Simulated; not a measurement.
**K2Cl: one candidate structure**

Aim: relax K2Cl from this start, anti-CaCl2 type (Pnnm, No. 58), and see where it ends.

Method: DFT PBE, scalar-relativistic, plane waves, PAW.

### Step 1. Starting point

The structure is orthorhombic, space group Pnnm (No. 58). Conventional cell: a = 6.703 Å, b = 6.907 Å, c = 4.512 Å, α = 90.00°, β = 90.00°, γ = 90.00°. K (site symmetry m) is surrounded by 3 Cl at 2.90 to 2.97 Å. Cl (site symmetry 2/m) has 6 K at 2.90 to 2.97 Å as nearest neighbours.

As a file:

```cif
data_structure
_symmetry_space_group_name_H-M 'Pnnm'
_symmetry_Int_Tables_number 58
_cell_length_a 6.7033
_cell_length_b 6.9074
_cell_length_c 4.5118
_cell_angle_alpha 90.000
_cell_angle_beta 90.000
_cell_angle_gamma 90.000
_cell_volume 208.91
loop_
_atom_site_label
_atom_site_type_symbol
_atom_site_symmetry_multiplicity
_atom_site_Wyckoff_symbol
_atom_site_fract_x
_atom_site_fract_y
_atom_site_fract_z
_atom_site_occupancy
K1 K 4 g 0.22500 0.82500 0.50000 1
Cl1 Cl 2 a 0.50000 0.50000 0.50000 1
```

### Step 2. Probe: one point at the start

Input file input.yaml:

```yaml
crystal:
  lattice:
    - [6.7032708348, 0.0, 0.0]
    - [0.0, 6.9073768378, 0.0]
    - [0.0, 0.0, 4.5118169081]
  atoms:
    - { symbol: K, position: [0.225, 0.825, 0.5] }
    - { symbol: K, position: [0.725, 0.675, 0.0] }
    - { symbol: K, position: [0.775, 0.175, 0.5] }
    - { symbol: K, position: [0.275, 0.325, 0.0] }
    - { symbol: Cl, position: [0.5, 0.5, 0.5] }
    - { symbol: Cl, position: [0.0, 0.0, 0.0] }
basis:
  ecutwfc: 420
kpoints:
  mp_grid: { grid: [4, 4, 4] }
hamiltonian:
  xc: pbe
scf:
  occupations: { method: gaussian, width: 0.1 }
  lower_state_search: "off"
output:
  forces: true
  stress: true
  eigenvalues: true
```

Command:

```console
$ dft run input.yaml --threads 1 --pin off --max-ram 2560MiB --backend cpu --events-out ev --progress --plain --runs-dir out
```

Standard output, cut to the lines that bear on the results:

```text
[...]
SCF converged after 6 iterations
Free energy (F): -8316.361623 eV
[...]
E sigma→0 (E₀):  -8316.356460 eV
Entropy (-TS):   -0.010325 eV (-1.721 meV/atom)
Fermi energy:    5.561079 eV
[...]
--- Forces (eV/Å), atoms counted from 1 ---
  atom   1  K      0.07525052    -0.04041210    -0.00000000
  atom   2  K      0.07525052     0.04041210     0.00000000
  atom   3  K     -0.07525052     0.04041210     0.00000000
  atom   4  K     -0.07525052    -0.04041210    -0.00000000
  atom   5  Cl     0.00000000    -0.00000000     0.00000000
  atom   6  Cl     0.00000000     0.00000000     0.00000000
[...]
--- Stress (GPa, compression-positive) ---
        5.704003      -0.000000      -0.000000
       -0.000000       5.425958       0.000000
       -0.000000       0.000000       3.721617
  P = ⅓ Tr σ = 4.9505 GPa (49.505 kbar)
--- Band table (eV; the first three rows and the last of 27) ---
[...]
```

Wall time 4.1 s (1 thread of Intel Xeon 6975P-C (Granite Rapids), shared host); peak memory 0.49 GiB.

From the probe: pressure 5.0 GPa, largest force 0.09 eV/Å, gap on this mesh none (metal). Stress or forces are large, so a loose relaxation on a coarse mesh comes first.

[end of part 1 of 4]
